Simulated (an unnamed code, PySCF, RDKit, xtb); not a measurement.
**B2CClF: a search for the lowest isomer**

Given the formula B2CClF and nothing else, which arrangement of the atoms is the most stable in the gas at 298.15 K, and what are its properties?

Plan: many cheap relaxations first (GFN2-xTB), then density-functional screening, relaxation at PBE0-D3(BJ)/def2-SVP, vibrations and a final energy. The numbers are computed, not measured.

7 further runs of the same task are left out: 7 set aside as unsound or not needed.

**1. Candidates**

A program enumerates the bonding patterns with one Lewis structure each (two rings at most, one unusual centre or charged pair), with their diastereomers. O–O, O–halogen and N–halogen bonds and N–N–N chains are not drawn. That gives 19 candidates.

c081 F[B+][B-]#CCl; c084 F[B@-]1(Cl)B=[C+]1; c171 [B]/C(F)=B\Cl (triplet); c212 [B]/C(Cl)=B\F (triplet); c213 [B]/C(Cl)=B\F; c244 FC1(Cl)B=B1; c362 [B]/C(Cl)=B/F; c382 [B]/C(F)=B/Cl; c428 [B]/C(F)=B/Cl (triplet); c495 [B]/C(Cl)=B/F (triplet); c592 FB1B=C1Cl; c682 [C+]#[B-]B(F)Cl; c731 FB=C=BCl; c755 FC#[B-][B+]Cl; c793 FC1=BB1Cl; c921 [B+]=[B-]=C(F)Cl; c925 F[B-]1=[C+]B1Cl; c964 B#CB(F)Cl; c985 [B]/C(F)=B\Cl.

Candidates are built by distance geometry, with a force field where one applies, in up to four conformers (letters a to d). 6 starts with atoms placed at random are added, to find patterns that the rules miss.

**2. First filter: tight binding**

All 29 starts are relaxed the same way. One of them, c382a (enumerated, embedded by distance geometry and UFF), in full:

Input file start.xyz:

```xyz
5
c382a
C     -1.391517     2.971216    -3.121523
B     -2.797307     2.728960    -3.680367
B     -0.899499     2.038686    -2.186084
Cl     0.042202     1.308323    -1.231000
F     -0.677689     4.078431    -3.501737
```

Launch:

```
$ xtb start.xyz --gfn 2 --opt
```

The program printed, shortened:

```text
* xtb version 6.7.1
[...]
          :  # basis functions                  26          :
[...]
          :  # electrons                        24          :
[...]
          :  Hamiltonian                  GFN2-xTB          :
[...]
          :  net charge                          0          :
          :  unpaired electrons                  0          :
[...]
   *** convergence criteria satisfied after 24 iterations ***
[...]
   *** GEOMETRY OPTIMIZATION CONVERGED AFTER 24 ITERATIONS ***
[...]
   *** convergence criteria satisfied after 3 iterations ***
[...]
         ::                     SUMMARY                     ::
         :::::::::::::::::::::::::::::::::::::::::::::::::::::
         :: total energy             -13.790536908992 Eh    ::
         :: gradient norm              0.000483974728 Eh/a0 ::
         :: HOMO-LUMO gap              2.906527088150 eV    ::
         ::.................................................::
         :: SCC energy               -13.890982572621 Eh    ::
         :: -> isotropic ES            0.042147812197 Eh    ::
         :: -> anisotropic ES          0.001561988311 Eh    ::
         :: -> anisotropic XC         -0.008281504832 Eh    ::
         :: -> dispersion             -0.002672250287 Eh    ::
         :: repulsion energy           0.100445663629 Eh    ::
         :: add. restraining           0.000000000000 Eh    ::
         :: total charge              -0.000000000000 e     ::
         :::::::::::::::::::::::::::::::::::::::::::::::::::::
[...]
        12        2.0000           -0.3960439             -10.7769 (HOMO)
        13                         -0.2892310              -7.8704 (LUMO)
[...]
     #   Z          covCN         q      C6AA      α(0)
     1   6 C        2.589     0.019    27.592     8.589
     2   5 B        1.885     0.113    40.524    13.404
     3   5 B        2.699     0.246    17.787     7.077
     4  17 Cl       0.825    -0.183   104.814    15.662
     5   9 F        0.784    -0.195    11.186     3.951
[...]
     #   Z sym  total        # sym  WBO       # sym  WBO       # sym  WBO
 ---------------------------------------------------------------------------
     1   6 C    3.827 --     2 B    1.808     5 F    0.992     3 B    0.973
     2   5 B    3.390 --     1 C    1.808     3 B    1.330     5 F    0.127
                             4 Cl   0.125
     3   5 B    3.478 --     2 B    1.330     4 Cl   1.125     1 C    0.973
     4  17 Cl   1.309 --     3 B    1.125     2 B    0.125
     5   9 F    1.175 --     1 C    0.992     2 B    0.127
 ---------------------------------------------------------------------------
[...]
molecular dipole:
                 x           y           z       tot (Debye)
 q only:       -0.798      -0.550      -0.204
   full:       -0.569      -0.377      -0.154       1.779
molecular quadrupole (traceless):
[...]
          | TOTAL ENERGY              -13.790536908992 Eh   |
          | GRADIENT NORM               0.000483974728 Eh/α |
          | HOMO-LUMO GAP               2.906527088150 eV   |
           -------------------------------------------------
[...]
```

**3. The minima found**

29 of the 29 relaxations converged; 13 ended on a minimum already found. 16 distinct structures remain:

```csv
label,start,SMILES after,spin,energy (kcal/mol),note
c938,random and drawn,FB=C=BCl,singlet,0.0,
c731a,drawn,FB=C=BCl,singlet,0.8,
c081a,drawn,F[B+][B-]#CCl,singlet,49.1,
c362a,drawn and random,FB1B=C1Cl,singlet,52.5,bonds changed
c755a,drawn,FC#[B-][B+]Cl,singlet,62.1,
c964a,drawn and random,B#CB(F)Cl,singlet,62.4,
c793a,drawn,FC1=BB1Cl,singlet,64.4,
c212b,drawn,FB=C=BCl,triplet,81.7,bonds changed
c213a,drawn,[F][B][C]1[B][Cl]1 ‡,singlet,95.6,bonds changed
c682a,drawn,[C+]#[B-]B(F)Cl,singlet,100.9,
c495a,drawn,FB1B=C1Cl,triplet,108.7,bonds changed
c373,random,[F][B]1[B][C][Cl]1 ‡,singlet,109.4,
c985a,drawn,[B]/C(F)=B\Cl,singlet,113.1,
c171a,drawn,FC1=BB1Cl,triplet,118.5,bonds changed
c921a,drawn,[B+]=[B-]=C(F)Cl,singlet,139.5,
c244a,drawn,FC1(Cl)B=B1,singlet,142.1,
```

‡ marks the bonded skeleton alone, with all bonds drawn single: no Lewis structure was assigned that passes a check against the bond lengths.

GFN2-xTB has no spin polarisation, so it can't rank spin states and is rough for open shells.

**4. Second filter: single points**

A choice of the minima (the low ones first, few conformers of a pattern, up to a cap) and the lowest that fell apart get a single point at r2SCAN-D4/def2-SVP on the tight-binding geometry, and one at HF/STO-3G for comparison. The lowest singlets are also tried as triplets at the same geometry (label ending in t). The first, c938:

Input file input.yaml:

```yaml
crystal:
  periodic: [false, false, false]
  atoms:
    - {symbol: C, position_ang: [-0.343483, -0.205483, 0.562237]}
    - {symbol: B, position_ang: [0.837091, -0.818997, 0.874439]}
    - {symbol: B, position_ang: [-1.523569, 0.406612, 0.255400]}
    - {symbol: Cl, position_ang: [2.248961, -1.553211, 1.251382]}
    - {symbol: F, position_ang: [-2.636700, 0.985840, -0.031078]}
basis:
  gaussian: {orbitals: def2-SVP}
hamiltonian: {xc: {name: r2SCAN}, dispersion: d4}
output: {orbitals: {seedname: orbitals}}
scf: {lower_state_search: off}
magnetization: {spin_polarized: false, initial_magnetization: 0}
```

Launch:

```
$ dft run input.yaml --threads 1 --pin off --max-ram 2610MiB --events-out events.jsonl --progress --plain --runs-dir runs
```

The program printed, shortened:

```text
Warning: RAYON_NUM_THREADS=1 ignored (pool sized by the plan → 1); use --threads N
Functional definition: r2SCAN
  name "r2SCAN"
[...]
809 factors; their error is unknown
[...]
mean field -17618.15345257 eV, -647.4551973687 hartree, gradient 4.1e-6 eV, S^2 0.000000; 0 other end points of the search recorded, 0 dependent functions left out
reference -17618.15346078 eV, -647.4551976705 hartree; 21, 21 occupied and 53, 53 virtual orbitals, 809 factors
Total energy: -17618.17986301 eV, -647.4561679343 hartree
Checks for a lower state left out: stability, starts, cluster_reference, orbital_swaps, neighbouring_geometries, increment
```

Wall time 0.8 s (1 thread of Intel Xeon 6975P-C (Granite Rapids), shared host).

Relative energies in kcal/mol, each column from its lowest structure that stays in one piece:

```csv
label,SMILES,spin,GFN2-xTB,HF/STO-3G,r2SCAN-D4/def2-SVP
c938,FB=C=BCl,singlet,0.0,0.0,0.0
c731a,FB=C=BCl,singlet,0.8,1.5,1.1
c362a,FB1B=C1Cl,singlet,52.5,56.7,55.3
c081a,F[B+][B-]#CCl,singlet,49.1,80.3,66.6
c938t,FB=C=BCl,triplet,–,–,81.8
c362at,FB1B=C1Cl,triplet,–,–,112.7
```

**5. Refinement at PBE0-D3(BJ)/def2-SVP**

3 candidates are relaxed at PBE0-D3(BJ)/def2-SVP (chosen among the lowest in one piece). The first, c938:

Edit input.yaml of step 4 so:

```diff
@@ -9,6 +9,12 @@
 basis:
-  gaussian: {orbitals: def2-SVP}
-hamiltonian: {xc: {name: r2SCAN}, dispersion: d4}
-output: {orbitals: {seedname: orbitals}}
-scf: {lower_state_search: off}
-magnetization: {spin_polarized: false, initial_magnetization: 0}
+  gaussian:
+    orbitals: def2-SVP
+magnetization:
+  spin_polarized: false
+hamiltonian:
+  xc: pbe0
+  dispersion: d3bj
+scf:
+  lower_state_search: off
+relax:
+  f_tol: 0.003
```

Launch:

```
$ dft run input.yaml --threads 1 --pin off --max-ram 2610MiB --events-out events.jsonl --progress --plain --runs-dir runs
```

The program printed, shortened:

```text
Warning: RAYON_NUM_THREADS=1 ignored (pool sized by the plan → 1); use --threads N
[...]
Functional definition: PBE0
  name "PBE0"
[...]
801 factors; integrals over basis functions are off by at most 3.1e-4 eV
[...]
mean field -17611.68240283 eV, -647.2173906768 hartree, gradient 8.4e-6 eV, S^2 0.000000; 0 other end points of the search recorded, 0 dependent functions left out
[...]
reference -17611.68242518 eV, -647.2173914981 hartree; 21, 21 occupied and 53, 53 virtual orbitals, 801 factors
relax step   1: F+E_penalty+E_count = -17611.77620963 eV  Δ(F+E_penalty+E_count) = +0.000e0 eV  max|allowed force component| = 1.845e0 eV/Å  Δτ_max = 0.0000 Å  (15 SCF iters, accepted)
[...]
relax step   3: F+E_penalty+E_count = -17611.82281216 eV  Δ(F+E_penalty+E_count) = -1.349e-2 eV  max|allowed force component| = 6.560e-2 eV/Å  Δτ_max = 0.0199 Å  (23 SCF iters, accepted)
[...]
relax step   4: F+E_penalty+E_count = -17611.82289969 eV  Δ(F+E_penalty+E_count) = -8.752e-5 eV  max|allowed force component| = 2.717e-3 eV/Å  Δτ_max = 0.0018 Å  (14 SCF iters, accepted)
Total energy: -17611.82292198 eV, -647.2225546606 hartree
Atom 0 at    -0.351729    -0.201355     0.562204 Å, force    -0.001063    -0.000818     0.000187 eV/Å
Atom 1 at     0.822439    -0.811692     0.872045 Å, force    -0.001366     0.001007    -0.000004 eV/Å
Atom 2 at    -1.530054     0.410436     0.254697 Å, force     0.002717     0.000736     0.002208 eV/Å
Atom 3 at     2.280450    -1.569386     1.257428 Å, force     0.001685    -0.000932    -0.000361 eV/Å
Atom 4 at    -2.638806     0.986758    -0.033994 Å, force    -0.001973     0.000007    -0.002031 eV/Å
Dipole moment:     0.041674    -0.021927     0.011633 e Å
Checks for a lower state left out: stability, starts, cluster_reference, orbital_swaps, neighbouring_geometries, increment
```

Wall time 3.9 s (1 thread of Intel Xeon 6975P-C (Granite Rapids), shared host).

Energy change by step (eV): 0.0000, -0.0331, -0.0466, -0.0467.

After the run. Bond lengths: C1–B2 1.359 Å, C1–B3 1.363 Å, B2–Cl4 1.688 Å, B3–F5 1.283 Å. Angles: C1–B2–Cl4 180.0°, B2–C1–B3 179.9°, C1–B3–F5 180.0°.

**6. After refinement**

```csv
label,spin,r2SCAN-D4/def2-SVP (kcal/mol),"PBE0-D3(BJ)/def2-SVP, relaxed (kcal/mol)",time,note
c731a,singlet,1.1,0.0,5.7 s,same minimum as c938
c938,singlet,0.0,0.0,3.9 s,
c362a,singlet,55.3,54.1,6.9 s,
```

c731a: Bond lengths: C1–B2 1.363 Å, C1–B3 1.359 Å, B3–Cl4 1.688 Å, B2–F5 1.283 Å. Angles: C1–B2–F5 180.0°, B2–C1–B3 180.0°, C1–B3–Cl4 180.0°.

c938: Bond lengths: C1–B2 1.359 Å, C1–B3 1.363 Å, B2–Cl4 1.688 Å, B3–F5 1.283 Å. Angles: C1–B2–Cl4 180.0°, B2–C1–B3 179.9°, C1–B3–F5 180.0°.

c362a: Bond lengths: C1–B2 1.388 Å, C1–B3 1.622 Å, B2–B3 1.541 Å, C1–Cl4 1.672 Å, B3–F5 1.298 Å. Angles: C1–B2–B3 67.0°, B2–C1–B3 61.0°, B2–C1–Cl4 166.7°, B3–C1–Cl4 132.3°, C1–B3–B2 52.0°, C1–B3–F5 136.4°, B2–B3–F5 171.6°.

**7. Harmonic analysis of the finalists**

The lowest few in one piece go on as finalists. Harmonic vibrations at PBE0-D3(BJ)/def2-SVP test each finalist and give the zero-point energy and the thermal terms. The first, c938:

Input file input.yaml:

```yaml
basis:
  gaussian:
    orbitals: def2-SVP
crystal:
  periodic: [false, false, false]
  atoms:
    - {symbol: C, position_ang: [0.000000, 0.000000, -0.079558]}
    - {symbol: B, position_ang: [0.000000, 0.000000, 1.279553]}
    - {symbol: B, position_ang: [0.000000, 0.000000, -1.442384]}
    - {symbol: Cl, position_ang: [0.000000, 0.000000, 2.967276]}
    - {symbol: F, position_ang: [0.000000, 0.000000, -2.724887]}
hamiltonian:
  xc: {name: PBE0}
  dispersion: d3bj
scf:
  lower_state_search: off
phonons: {}
```

Launch:

```
$ dft run input.yaml --threads 1 --pin off --max-ram 2610MiB --events-out events.jsonl --progress --plain --runs-dir runs
```

The program printed, shortened:

```text
Warning: RAYON_NUM_THREADS=1 ignored (pool sized by the plan → 1); use --threads N
[... 2 set-up lines as earlier in the session ...]
[...]
801 factors; integrals over basis functions are off by at most 4.9e-4 eV
[...]
mean field -17611.72957062 eV, -647.2191240612 hartree, gradient 8.3e-6 eV, S^2 0.000000; 0 other end points of the search recorded, 0 dependent functions left out
[...]
reference -17611.72959292 eV, -647.2191248806 hartree; 21, 21 occupied and 53, 53 virtual orbitals, 801 factors
[...]
801 factors; integrals over basis functions are off by at most 4.9e-4 eV
mean field -17611.72956014 eV, -647.2191236762 hartree, gradient 1.7e-6 eV, S^2 0.000000; 0 other end points of the search recorded, 0 dependent functions left out
[...]
reference -17611.72958244 eV, -647.2191244956 hartree; 21, 21 occupied and 53, 53 virtual orbitals, 801 factors
[...]
801 factors; integrals over basis functions are off by at most 4.9e-4 eV
[...]
reference -17611.72944447 eV, -647.2191194252 hartree; 21, 21 occupied and 53, 53 virtual orbitals, 801 factors
Total energy: -17611.82292538 eV, -647.2225547852 hartree
Atom 0 at     0.000000     0.000000    -0.079558 Å, force    -0.000000    -0.000000    -0.000459 eV/Å
Atom 1 at     0.000000     0.000000     1.279553 Å, force     0.000000     0.000000    -0.001664 eV/Å
Atom 2 at     0.000000     0.000000    -1.442384 Å, force     0.000000     0.000000     0.002562 eV/Å
Atom 3 at     0.000000     0.000000     2.967276 Å, force    -0.000000    -0.000000     0.001863 eV/Å
Atom 4 at     0.000000     0.000000    -2.724887 Å, force    -0.000000    -0.000000    -0.002302 eV/Å
Dipole moment:     0.000000    -0.000000     0.048502 e Å
Vibrations: 88.62 88.62 384.20 384.20 473.38 474.59 474.59 1008.44 1685.28 2090.90 cm⁻¹, zero-point energy 0.443418 eV
Checks for a lower state left out: stability, starts, cluster_reference, orbital_swaps, neighbouring_geometries, increment
```

It took 23 s on 1 thread of Intel Xeon 6975P-C (Granite Rapids), shared host.

**8. Zero-point energy and free-energy terms**

At 298.15 K and 1 atm, ideal gas, rigid rotor and harmonic oscillator:

```csv
label,SMILES,spin,point group,lowest mode (cm⁻¹),zero-point (kcal/mol),G − E (kcal/mol)
c938,FB=C=BCl,singlet,C∞v,89,10.2,-6.8
c362a,FB1B=C1Cl,singlet,Cs,152,10.0,-7.9
```

**9. Last filter: a higher level**

Each finalist gets a single point at CCSD(T)/def2-TZVP.

c938, CCSD(T)/def2-TZVP:

Edit input.yaml of step 7 so:

```diff
@@ -1,4 +1 @@
-basis:
-  gaussian:
-    orbitals: def2-SVP
 crystal:
@@ -11,7 +8,9 @@
     - {symbol: F, position_ang: [0.000000, 0.000000, -2.724887]}
-hamiltonian:
-  xc: {name: PBE0}
-  dispersion: d3bj
-scf:
-  lower_state_search: off
-phonons: {}
+basis:
+  gaussian:
+    orbitals: def2-TZVP
+magnetization:
+  spin_polarized: false
+correlation:
+  method: ccsd_t
+  frozen_orbitals: {B: 1, F: 1, Cl: 5, C: 1}
```

Launch:

```
$ dft run input.yaml --threads 1 --pin off --max-ram 2610MiB --events-out events.jsonl --progress --plain --runs-dir runs
```

The program printed, shortened:

```text
Warning: RAYON_NUM_THREADS=1 ignored (pool sized by the plan → 1); use --threads N
Functional definition: HF
  name "HF"
[...]
1015 factors; integrals over basis functions are off by at most 1.5e-3 eV
[...]
mean field -17586.27617401 eV, -646.2837289887 hartree, gradient 1.5e-6 eV, S^2 0.000000; 0 other end points of the search recorded, 0 dependent functions left out
9 core orbitals not correlated: weight in the atoms' cores, before any rotation towards them, 1.000 or more for the frozen orbitals, at most 0.000 for the correlated occupied ones
reference -17586.27617401 eV, -646.2837289887 hartree; 12, 12 occupied and 140, 140 virtual orbitals, 1015 factors
second order -20.46908985 eV of doubles, -0.00000000 eV of singles
cycle   1  -20.36026976 eV  change    1.1e-1 eV  update   1.2e-1
[...]
cycle   9  -20.95766346 eV  change   -8.9e-6 eV  update   2.1e-5
perturbative correction -1.03903234 eV, -0.0381837343 hartree
Total energy: -17608.27286981 eV, -647.0920926495 hartree
```

Wall time 9.6 s (1 thread of Intel Xeon 6975P-C (Granite Rapids), shared host); peak memory 0.83 GiB.

**10. c362a at CCSD(T)/def2-TZVP**

Input file input.yaml:

```yaml
crystal:
  periodic: [false, false, false]
  atoms:
    - {symbol: C, position_ang: [-0.916468, 3.288512, -3.089636]}
    - {symbol: B, position_ang: [-2.183955, 3.039105, -3.597116]}
    - {symbol: B, position_ang: [-1.721401, 1.973965, -2.583460]}
    - {symbol: Cl, position_ang: [0.592523, 3.899756, -2.710694]}
    - {symbol: F, position_ang: [-1.500037, 0.994318, -1.761646]}
basis:
  gaussian: {orbitals: def2-TZVP}
total_charge: 0
correlation: {method: ccsd_t, frozen_orbitals: {B: 1, F: 1, Cl: 5, C: 1}}
```

Launch:

```
$ dft run input.yaml --threads 1 --pin off --max-ram 2610MiB --events-out events.jsonl --progress --plain --runs-dir runs
```

The program printed, shortened:

```text
Warning: RAYON_NUM_THREADS=1 ignored (pool sized by the plan → 1); use --threads N
[... 2 set-up lines as earlier in the session ...]
[...]
1016 factors; integrals over basis functions are off by at most 1.2e-3 eV
[...]
mean field -17583.44251880 eV, -646.1795940803 hartree, gradient 3.0e-6 eV, S^2 0.000000; 0 other end points of the search recorded, 0 dependent functions left out; unrestricted orbitals would lower it
9 core orbitals not correlated: weight in the atoms' cores, before any rotation towards them, 1.000 or more for the frozen orbitals, at most 0.000 for the correlated occupied ones
reference -17583.44251880 eV, -646.1795940803 hartree; 12, 12 occupied and 140, 140 virtual orbitals, 1016 factors
second order -21.03091568 eV of doubles, -0.00000000 eV of singles
cycle   1  -20.83150744 eV  change    2.0e-1 eV  update   1.2e-1
[...]
cycle  12  -21.51689960 eV  change   -1.7e-5 eV  update   6.4e-6
perturbative correction -1.12253216 eV, -0.0412522960 hartree
Total energy: -17606.08195056 eV, -647.0115778520 hartree
```

It took 15 s on 1 thread of Intel Xeon 6975P-C (Granite Rapids), shared host; peak memory 0.95 GiB.

For c362a the log finds that unrestricted Hartree-Fock orbitals lie lower, a sign to watch the closed-shell reference there.

**11. The ranking**

Energies in kcal/mol from c938; G adds the thermal terms to the CCSD(T)/def2-TZVP energy. The columns left of the relaxed level are at the tight-binding geometries.

```csv
label,SMILES,spin,GFN2-xTB,HF/STO-3G,r2SCAN-D4/def2-SVP,PBE0-D3(BJ)/def2-SVP,HF/def2-TZVP,MP2/def2-TZVP,CCSD(T)/def2-TZVP,G,share at equilibrium,T1
c938,FB=C=BCl,singlet,0.0,0.0,0.0,0.0,0.0,0.0,0.0,0.0,100.0 %,0.015
c362a,FB1B=C1Cl,singlet,52.5,56.7,55.3,54.1,65.3,52.4,50.5,49.4,< 0.1 %,0.016
```

Lowest found: c938, `FB=C=BCl`, a singlet of point group C∞v. Bond lengths: C1–B2 1.359 Å, C1–B3 1.363 Å, B2–Cl4 1.688 Å, B3–F5 1.283 Å. Angles: C1–B2–Cl4 180.0°, B2–C1–B3 180.0°, C1–B3–F5 180.0°.

```xyz
5

C     0.0000    0.0000   -0.0796
B     0.0000    0.0000    1.2796
B     0.0000    0.0000   -1.4424
Cl    0.0000    0.0000    2.9673
F     0.0000    0.0000   -2.7249
```

**12. Density, orbitals and dipole (PBE0/def2-TZVPD)**

Input file input.yaml:

```yaml
crystal:
  periodic: [false, false, false]
  atoms:
    - {symbol: C, position_ang: [0.000000, 0.000000, -0.079558]}
    - {symbol: B, position_ang: [0.000000, 0.000000, 1.279553]}
    - {symbol: B, position_ang: [0.000000, 0.000000, -1.442384]}
    - {symbol: Cl, position_ang: [0.000000, 0.000000, 2.967276]}
    - {symbol: F, position_ang: [0.000000, 0.000000, -2.724887]}
basis:
  gaussian:
    orbitals: def2-TZVPD
hamiltonian:
  xc: pbe0
output:
  forces: true
  orbitals: {seedname: orbitals}
```

Launch:

```
$ dft run input.yaml --threads 1 --pin off --max-ram 2610MiB --events-out events.jsonl --progress --plain --runs-dir runs
```

The program printed, shortened:

```text
Warning: RAYON_NUM_THREADS=1 ignored (pool sized by the plan → 1); use --threads N
[... 2 set-up lines as earlier in the session ...]
[...]
1009 factors; their error is unknown
[...]
mean field -17621.89679336 eV, -647.5927626053 hartree, gradient 3.7e-5 eV, S^2 0.000000; 0 other end points of the search recorded, 0 dependent functions left out
[...]
reference -17621.89683973 eV, -647.5927643093 hartree; 21, 21 occupied and 176, 176 virtual orbitals, 1009 factors
Total energy: -17621.89683973 eV, -647.5927643093 hartree
Atom 0 at     0.000000     0.000000    -0.079558 Å, force    -0.000000    -0.000000     0.101302 eV/Å
Atom 1 at     0.000000     0.000000     1.279553 Å, force    -0.000000     0.000000    -0.319389 eV/Å
Atom 2 at     0.000000     0.000000    -1.442384 Å, force     0.000000    -0.000000     0.353100 eV/Å
Atom 3 at     0.000000     0.000000     2.967276 Å, force     0.000000    -0.000000    -0.276128 eV/Å
Atom 4 at     0.000000     0.000000    -2.724887 Å, force    -0.000000    -0.000000     0.141115 eV/Å
Dipole moment:     0.000000    -0.000000     0.044270 e Å
```

It took 4.2 s on 1 thread of Intel Xeon 6975P-C (Granite Rapids), shared host.

[end of part 1 of 2]
